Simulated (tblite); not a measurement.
# C4H10N2OSi2: the cost of one run

The runs use tblite 0.8.0 and PySCF 2.14.0, with density-fitted response routines of our own; the level of theory stands in each step. All values are computed, except where a source is named. Atoms are numbered from 0 throughout.

### 1 The starting structure

19 atoms, charge 0, multiplicity 1; geometry from: force field or distance geometry start.

Bonds of the start (Å): N0–C1 1.17, C1–C2 1.45, C2–O3 1.41, O3–Si4 1.70, Si4–C5 1.87, C5–C6 1.48, C6–Si7 1.85, Si7–N8 1.80, N8–Si4 1.81, C2–H9 1.11, C2–H10 1.10, Si4–H11 1.47, C5–H12 1.09, C5–H13 1.13, C6–H14 1.11, C6–H15 1.11, Si7–H16 1.48, Si7–H17 1.47, N8–H18 1.04.

### 2 Relaxing the molecule with GFN2-xTB

What the job is given:

```
{"job": {"kind": "relax", "xc": "GFN2-xTB", "basis": "xTB"}, "charge": 0, "multiplicity": 1}
N      4.808700     0.445000    -1.638100
C      3.859800     0.417800    -0.946700
C      2.701800     0.357800    -0.079800
O      1.552200     0.623400    -0.853400
Si     0.137600     0.569800     0.094900
C     -1.398100     0.766700    -0.947300
C     -2.411400    -0.207700    -0.477800
Si    -1.800000    -1.091500     1.024600
N     -0.022900    -1.110700     0.739700
H      2.759000     1.154300     0.688900
H      2.548900    -0.638400     0.370700
H      0.199500     1.556600     1.182300
H     -1.746900     1.801000    -0.964000
H     -1.092900     0.497500    -1.998600
H     -2.554100    -0.975700    -1.268500
H     -3.353300     0.355400    -0.281700
H     -2.082500    -0.301900     2.248100
H     -2.330400    -2.458900     1.160300
H      0.215300    -1.751400    -0.045700
```

On the command line:

```console
> OMP_NUM_THREADS=1 python probes_run.py task.json out
```

One launch serves the whole session: the jobs run in the order shown.

**Question.** How long does this first job take on 1 thread of Arm Neoverse V2, shared host, and how much memory does it need?

About 1.1 s, with a peak of 0.18 GiB.
